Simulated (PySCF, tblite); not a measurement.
# C5H9BGeO2: geometry, infrared bands and NMR shifts

Wanted: the infrared bands and NMR shifts of C5H9BGeO2 (`BCO/C(C#C)=C\[O][GeH3]`), by calculation.

Computed with tblite 0.8.0 and PySCF 2.14.0, with density-fitted response routines of our own, on a single molecule in the gas phase. Atoms count from 0, in the outputs and in this text.

### 1 The starting structure

18 atoms, charge 0, multiplicity 1; geometry from: force field or distance geometry start.

Bonds of the start (Å): B0–C1 1.59, C1–O2 1.44, O2–C3 1.41, C3–C4 1.43, C4–C5 1.21, C3–C6 1.33, C6–O7 1.40, O7–Ge8 1.81, B0–H9 1.18, B0–H10 1.18, C1–H11 1.11, C1–H12 1.09, C5–H13 1.05, C6–H14 1.09, Ge8–H15 1.55, Ge8–H16 1.56, Ge8–H17 1.55.

### 2 Relaxing the molecule with GFN2-xTB

The job: settings as JSON, then the geometry in Å.

```
{"job": {"kind": "relax", "xc": "GFN2-xTB", "basis": "xTB"}, "charge": 0, "multiplicity": 1}
B     -2.527400    -2.279100    -0.375600
C     -2.162700    -0.733800    -0.461700
O     -0.783400    -0.575900    -0.080000
C     -0.149800     0.679200    -0.055300
C     -0.851900     1.885600    -0.382300
C     -1.442900     2.899900    -0.678800
C      1.132900     0.737300     0.306800
O      1.828800    -0.423500     0.648200
Ge     3.571400    -0.370200     1.134300
H     -2.914700    -2.846300    -1.335600
H     -2.448200    -2.858300     0.648600
H     -2.814500    -0.175000     0.247100
H     -2.321900    -0.374900    -1.479900
H     -1.949300     3.789000    -0.930300
H      1.640600     1.699300     0.345400
H      4.063200    -1.799800     1.456500
H      3.717400     0.523300     2.398700
H      4.403600     0.229500    -0.023200
```

Run with:

```console
OMP_NUM_THREADS=1 python probes_run.py task.json out
```

The driver reads the jobs from task.json and runs them one after another.

Standard output:

```text
step      E/eV     max force
  0    -720.17775    1.581
  1    -720.22919    1.625
  2    -720.25799    1.823
  3    -720.30522    0.607
  4    -720.32805    0.381
  5    -720.34566    0.399
  6    -720.36010    0.320
  7    -720.38310    0.384
  8    -720.40166    0.349
  9    -720.41706    0.253
 10    -720.42736    0.242
 11    -720.43380    0.172
 12    -720.43758    0.131
 13    -720.44063    0.162
 14    -720.44357    0.143
 15    -720.44603    0.120
 16    -720.44781    0.117
 17    -720.44948    0.115
 18    -720.45221    0.161
 19    -720.45758    0.215
 20    -720.46647    0.309
 21    -720.47691    0.329
 22    -720.49015    0.385
 23    -720.50325    0.313
 24    -720.51538    0.343
 25    -720.53399    0.352
 26    -720.54519    0.504
 27    -720.55358    0.224
 28    -720.55983    0.161
 29    -720.56304    0.119
 30    -720.56518    0.081
 31    -720.56657    0.079
 32    -720.56765    0.075
 33    -720.56868    0.080
 34    -720.56977    0.071
 35    -720.57070    0.066
 36    -720.57148    0.078
 37    -720.57228    0.076
 38    -720.57320    0.076
 39    -720.57400    0.059
 40    -720.57447    0.051
 41    -720.57473    0.049
 42    -720.57495    0.043
 43    -720.57524    0.039
 44    -720.57562    0.035
 45    -720.57585    0.040
 46    -720.57601    0.037
 47    -720.57619    0.030
 48    -720.57640    0.028
 49    -720.57661    0.030
 50    -720.57677    0.035
 51    -720.57693    0.041
 52    -720.57715    0.044
 53    -720.57748    0.047
 54    -720.57788    0.056
 55    -720.57824    0.054
 56    -720.57850    0.044
 57    -720.57872    0.036
 58    -720.57898    0.043
 59    -720.57927    0.041
 60    -720.57953    0.044
 61    -720.57973    0.038
 62    -720.57992    0.031
 63    -720.58015    0.035
 64    -720.58038    0.030
 65    -720.58052    0.021
 66    -720.58060    0.025
 67    -720.58066    0.022
 68    -720.58073    0.018
 69    -720.58080    0.018
 70    -720.58085    0.019
 71    -720.58091    0.024
 72    -720.58100    0.026
 73    -720.58114    0.037
 74    -720.58131    0.039
 75    -720.58144    0.024
 76    -720.58152    0.020
 77    -720.58157    0.020
 78    -720.58161    0.019
 79    -720.58165    0.016
 80    -720.58171    0.012
 81    -720.58174    0.014
 82    -720.58178    0.013
 83    -720.58182    0.014
 84    -720.58186    0.017
 85    -720.58191    0.021
 86    -720.58198    0.024
 87    -720.58204    0.020
 88    -720.58209    0.021
 89    -720.58214    0.022
 90    -720.58220    0.025
 91    -720.58231    0.033
 92    -720.58245    0.030
 93    -720.58254    0.018
 94    -720.58259    0.016
 95    -720.58262    0.016
 96    -720.58265    0.018
 97    -720.58271    0.023
 98    -720.58278    0.024
 99    -720.58287    0.034
100    -720.58300    0.036
101    -720.58314    0.035
102    -720.58326    0.025
103    -720.58338    0.027
104    -720.58348    0.031
105    -720.58360    0.029
106    -720.58367    0.066
107    -720.58373    0.072
108    -720.58380    0.023
109    -720.58386    0.026
110    -720.58391    0.026
111    -720.58395    0.016
112    -720.58398    0.013
113    -720.58399    0.014
114    -720.58401    0.013
115    -720.58403    0.012
116    -720.58406    0.013
117    -720.58411    0.016
118    -720.58416    0.017
119    -720.58421    0.020
120    -720.58425    0.021
121    -720.58429    0.017
122    -720.58437    0.015
123    -720.58442    0.017
124    -720.58446    0.013
125    -720.58451    0.019
126    -720.58456    0.015
127    -720.58462    0.016
128    -720.58467    0.014
129    -720.58469    0.011
130    -720.58470    0.009
```

The steps of the relaxation: (not every step is listed)

```
step  energy from step 0 (eV)  largest force (eV/Å)
   0                   0.0000                1.5806
   1                  -0.0514                1.6249
   2                  -0.0802                1.8230
   3                  -0.1275                0.6066
   4                  -0.1503                0.3810
   5                  -0.1679                0.3990
   6                  -0.1824                0.3198
   7                  -0.2054                0.3843
   8                  -0.2239                0.3493
  19                  -0.2798                0.2153
  30                  -0.3874                0.0807
  41                  -0.3970                0.0489
  52                  -0.3994                0.0442
  63                  -0.4024                0.0352
  74                  -0.4036                0.0392
  85                  -0.4042                0.0213
  96                  -0.4049                0.0178
 107                  -0.4060                0.0716
 118                  -0.4064                0.0172
 125                  -0.4068                0.0190
 126                  -0.4068                0.0151
 127                  -0.4069                0.0156
 128                  -0.4069                0.0140
 129                  -0.4069                0.0108
 130                  -0.4070                0.0088
```

Close pairs (by a distance rule), those that changed most:

| bond | before (Å) | after (Å) | change (Å) |
| --- | --- | --- | --- |
| O7–Ge8 | 1.810 | 1.747 | -0.063 |
| Ge8–H15 | 1.546 | 1.486 | -0.060 |
| Ge8–H16 | 1.555 | 1.506 | -0.050 |
| Ge8–H17 | 1.547 | 1.506 | -0.041 |
| O2–C3 | 1.406 | 1.369 | -0.037 |
| C6–O7 | 1.396 | 1.362 | -0.034 |
| B0–C1 | 1.590 | 1.568 | -0.022 |
| C1–O2 | 1.440 | 1.418 | -0.021 |

The final coordinates are the input of the step that follows.

### 3 Harmonic vibrations with GFN2-xTB

The job: settings as JSON, then the geometry in Å.

```
{"job": {"kind": "ir", "xc": "GFN2-xTB", "basis": "xTB"}, "charge": 0, "multiplicity": 1}
B     -2.620064    -2.197119    -0.414524
C     -2.039425    -0.740733    -0.453806
O     -0.686978    -0.657688    -0.034286
C     -0.112904     0.585468    -0.023908
C     -0.858840     1.729782    -0.402272
C     -1.534013     2.666980    -0.734585
C      1.169687     0.744568     0.345169
O      1.944087    -0.311453     0.717827
Ge     3.623155    -0.296137     1.200796
H     -3.728237    -2.341271    -0.750861
H     -1.966591    -3.093422    -0.060454
H     -2.662693    -0.079315     0.171555
H     -2.136353    -0.328314    -1.472314
H     -2.093001     3.507417    -1.020000
H      1.599408     1.737615     0.351183
H      3.824335    -1.740024     1.488608
H      3.795036     0.595772     2.401433
H      4.474632     0.224195     0.073505
```

Standard output:

```text
mode    cm-1     km/mol
  1     -31.4      1.47
  2      54.3      4.30
  3      57.4      1.00
  4      66.8      1.99
  5      85.0      0.21
  6     112.9      0.28
  7     166.9      0.72
  8     180.3      3.80
  9     219.4      7.76
 10     222.3      1.99
 11     351.1      6.20
 12     362.9      0.03
 13     390.1     20.43
 14     509.6      0.15
 15     554.4     56.89
 16     560.6      4.01
 17     563.6     89.25
 18     596.2    113.40
 19     639.8     22.37
 20     646.8    168.16
 21     685.3      8.80
 22     741.1      3.10
 23     744.4     18.95
 24     753.7    305.65
 25     780.8    159.60
 26     831.8    194.69
 27     855.4    185.36
 28     890.8     44.30
 29     956.5     18.86
 30    1097.0    141.40
 31    1124.1    583.11
 32    1172.6     59.74
 33    1190.1     16.45
 34    1223.7     37.55
 35    1296.0      8.25
 36    1313.9    124.37
 37    1433.8     32.29
 38    1652.4    131.58
 39    1921.1    143.80
 40    1972.7    541.89
 41    2112.8    350.19
 42    2244.1     24.26
 43    2666.2     87.42
 44    2721.3     84.48
 45    2818.8     37.49
 46    2862.6     54.82
 47    3030.5     37.87
 48    3394.7     12.00
```

The strongest bands and the atoms that carry them (share of the mass-weighted mode):

```
cm⁻¹  km/mol                         atoms
 647   168.2    O7 49 %, H15 11 %, C6 10 %
 754   305.6  H15 40 %, H16 27 %, H17 25 %
 781   159.6  H15 60 %, H17 19 %, H16 19 %
 832   194.7            H17 48 %, H16 48 %
 855   185.4    H10 30 %, B0 27 %, H9 24 %
1124   583.1     C6 39 %, O7 37 %, C3 14 %
1973   541.9            H16 49 %, H17 49 %
2113   350.2                      H15 93 %
```

### 4 NMR shieldings: PBE0/pcSseg-1

Same as in step 3 but for these lines:

```diff
@@ -1,2 +1,2 @@
-{"job": {"kind": "ir", "xc": "GFN2-xTB", "basis": "xTB"}, "charge": 0, "multiplicity": 1}
+{"job": {"kind": "nmr", "xc": "PBE0", "basis": "pcSseg-1"}, "charge": 0, "multiplicity": 1}
 B     -2.620064    -2.197119    -0.414524
```

Method: GIAO PBE0/pcSseg-1 NMR shielding, non-relativistic, gas phase.

Standard output:

```text
coarse grid: 71104 points
cycle   1  E = -2446.9822422351  dE =  6.379e-01  |g| = 1.169e+00  |ddm| = 4.118e+00
cycle   2  E = -2446.7419399474  dE =  2.403e-01  |g| = 1.615e+00  |ddm| = 2.339e+00
cycle   3  E = -2447.1256859285  dE = -3.837e-01  |g| = 3.190e-01  |ddm| = 1.754e+00
cycle   4  E = -2447.1431735487  dE = -1.749e-02  |g| = 8.466e-02  |ddm| = 3.290e-01
cycle   5  E = -2447.1439747533  dE = -8.012e-04  |g| = 3.868e-02  |ddm| = 1.099e-01
cycle   6  E = -2447.1443131890  dE = -3.384e-04  |g| = 9.061e-03  |ddm| = 4.536e-02
cycle   7  E = -2447.1443271660  dE = -1.398e-05  |g| = 1.734e-03  |ddm| = 9.349e-03
cycle   8  E = -2447.1443275821  dE = -4.161e-07  |g| = 1.144e-03  |ddm| = 2.375e-03
final grid: 151056 points
cycle   9  E = -2447.1443655327  dE =  1.268e-06  |g| = 2.522e-03  |ddm| = 3.216e-03
cycle  10  E = -2447.1443588696  dE =  6.663e-06  |g| = 5.675e-03  |ddm| = 5.756e-03
cycle  11  E = -2447.1443671592  dE = -8.290e-06  |g| = 2.056e-04  |ddm| = 3.988e-03
cycle  12  E = -2447.1443671678  dE = -8.601e-09  |g| = 1.973e-05  |ddm| = 1.531e-04
cycle  13  E = -2447.1443671679  dE = -9.913e-11  |g| = 9.349e-06  |ddm| = 3.128e-05
converged SCF energy = -2447.1443671679

GIAO shielding tensors (ppm)
atom      isotropic    diamagn.    paramagn.     s11        s22        s33       span
  0 B       12.081     189.943    -177.861    -64.760    -26.220    127.224    191.983
  1 C      108.730     245.321    -136.591     88.809     96.241    141.140     52.331
  2 O      254.481     400.086    -145.605    207.756    270.427    285.260     77.504
  3 C       53.046     246.164    -193.118    -28.314     90.221     97.231    125.545
  4 C      103.988     260.969    -156.982      6.545     13.763    291.655    285.110
  5 C       94.607     257.906    -163.299     23.873     58.126    201.822    177.948
  6 C       43.295     253.047    -209.753    -41.058     72.423     98.519    139.577
  7 O      255.680     406.203    -150.523    158.390    246.338    362.312    203.922
  8 Ge    1405.591    2754.690   -1349.100   1282.651   1301.028   1633.093    350.442
  9 H       23.932      28.091      -4.159     16.403     27.126     28.267     11.864
 10 H       23.556      29.172      -5.615     15.407     27.171     28.090     12.683
 11 H       26.890      28.577      -1.687     23.105     24.880     32.685      9.581
 12 H       26.919      28.803      -1.884     23.209     24.734     32.813      9.604
 13 H       28.722      33.827      -5.104     24.806     25.084     36.278     11.472
 14 H       25.307      31.349      -6.042     20.945     23.758     31.218     10.273
 15 H       26.867      28.504      -1.637     19.599     23.019     37.983     18.383
 16 H       26.653      27.647      -0.993     20.093     22.532     37.335     17.242
 17 H       26.656      27.758      -1.103     20.091     22.512     37.364     17.273
```

It took 2.7 min on 1 thread of Intel Xeon at 2.50GHz, shared host; peak memory 1.1 GiB.

Shifts follow as δ = σ(reference) − σ, with reference shieldings (ppm) from runs at the same level and on the same kind of geometry: ¹H TMS 31.72, ¹³C TMS 186.9, ¹⁷O H2O 336.1, ¹¹B BF3·OEt2 100.1, ⁷³Ge GeMe4 1331. The references are single molecules in the gas phase, so shifts against H2O, NH3, PH3, H3PO4 or CFCl3 are not on the usual liquid scales and can be off by tens of ppm. Atoms listed in one row are averaged.

```
        atoms                                  environment  σ (ppm)  δ (ppm)
           C6                 alkene carbon bearing oxygen     43.3    143.6
           C3                 alkene carbon bearing oxygen     53.0    133.9
           C5                       terminal alkyne carbon     94.6     92.3
           C4                                alkyne carbon    104.0     82.9
           C1                    sp3 CH2 bonded to B and O    108.7     78.2
      H9, H10              hydrogen on a boron bonded to C    23.74     7.97
          H14  hydrogen on an alkene carbon bearing oxygen    25.31     6.41
H15, H16, H17          hydrogen on a germanium bonded to O    26.73     4.99
     H11, H12     hydrogen on an sp3 CH2 bonded to B and O    26.90     4.81
          H13         hydrogen on a terminal alkyne carbon    28.72     2.99
           B0                       boron bonded to C, 2 H     12.1     88.0
           O2                                 ether oxygen    254.5     81.6
           O7                       oxygen bonded to C, Ge    255.7     80.4
          Ge8                   germanium bonded to O, 3 H     1406      -75
```

The run also stored atomic charges by several schemes (e):

```
atoms  Mulliken    IAO  Hirshfeld  ESP fit
   B0      0.21   0.09       0.17     0.38
   C1     -0.15  -0.21      -0.07     0.11
   O2     -0.48  -0.33      -0.12    -0.46
   C3      0.11   0.12       0.04     0.52
   C4      0.20  -0.06      -0.05    -0.26
   C5     -0.32  -0.24      -0.11    -0.33
   C6      0.19   0.02       0.00    -0.30
   O7     -0.67  -0.55      -0.21    -0.26
  Ge8      0.53   0.75       0.41     0.48
```

Mayer bond orders: B0–C1 1.02, C1–O2 0.84, O2–C3 1.04, C3–C4 0.99, C4–C5 2.42, C3–C6 1.72, C6–O7 1.01, O7–Ge8 0.77.

Orbitals, density, ELF and potential are computed afterwards from the orbital file.

Frontier orbitals at PBE0/pcSseg-1, with the share of their density that lies nearest to each atom:

```csv
orbital,energy (eV),lies on
HOMO,-5.68,"C3, C6 about 21 % each; O2, O7 about 16 % each; C5 13 %"
LUMO,-1.42,"B0 53 %; H9, H10 about 16 % each"
```

ELF in a plane through or near 14 of the atoms.

Ten even steps from '0' (0.00) to '9' (1.00):
```
0000000000000000000000000000
0000000000000000000000000000
0000000000000000000000000000
0000000000000000046300000000
0000012100000001899930000000
0001899970000002999956860000
0004999960000000299359996000
0001588712540264046349997000
0000236437870386744844761000
0001226355450273814410000000
0000242224617315136410000000
0000011005826328300000000000
0000000039991374474000000000
0000000019920578666300000000
0000000000000577247300000000
0000000000000235899810000000
0000000000000001799800000000
0000000000000000032000000000
0000000000000000000000000000
0000000000000000000000000000
```
The map spans 13.9 Å across and 12.7 Å up, centred on the molecule. Atoms in the plane (x, y in Å): B0 (2.9, 1.9), C1 (2.2, 0.5), O2 (0.8, 0.6), C3 (0.1, -0.6), C4 (0.8, -1.8), C5 (1.4, -2.8), C6 (-1.3, -0.6), O7 (-2.0, 0.5), Ge8 (-3.7, 0.7), H9 (4.0, 2.0), H10 (2.2, 2.9), H13 (2.0, -3.7), H14 (-1.8, -1.6), H15 (-3.9, 2.2).

On the surface of density 0.002 e/bohr³ the electrostatic potential runs from -1.80 V near O2 to 1.65 V near B0.

### 5 Summary of results

| quantity | value |
| --- | --- |
| strongest single infrared mode (GFN2-xTB) | 1124 cm⁻¹, 583 km/mol |
| zero-point energy (GFN2-xTB) | 72.7 kcal/mol |
| ¹³C shifts against TMS (PBE0/pcSseg-1) | 143.6, 133.9, 92.3, 82.9, 78.2 ppm |
| ¹H shifts against TMS (PBE0/pcSseg-1, means over atoms taken as alike) | 7.97, 6.41, 4.99, 4.81, 2.99 ppm |
| ¹¹B shifts against BF3·OEt2 (PBE0/pcSseg-1) | 88.0 ppm |
| ¹⁷O shifts against H2O (PBE0/pcSseg-1) | 81.6, 80.4 ppm |
| ⁷³Ge shifts against GeMe4 (PBE0/pcSseg-1) | -75 ppm |
| surface potential, least and greatest | -1.80 V and 1.65 V |

What this shows: Relaxing lowered the energy by 0.407 eV in 130 steps; the close pair that moved most is O7–Ge8, from 1.810 to 1.747 Å. The lowest mode is imaginary (31i cm⁻¹), so the xTB geometry is not a minimum. The strongest single mode, at 1124 cm⁻¹, moves mainly C6 and O7. GFN2-xTB is a fitted tight-binding method: band positions and strengths are rough. Its intensities can rank the bands wrongly. At PBE0/pcSseg-1: The widest tensor belongs to Ge8: span 350 ppm, with a paramagnetic part of -1349 ppm. By nearest atom (PBE0/pcSseg-1), the HOMO sits on C3, C6 about 21 % each; O2, O7 about 16 % each and the LUMO on B0 53 %; H9, H10 about 16 % each. Spin-orbit coupling is left out, which matters for shieldings and couplings at and beside the heavy atoms.
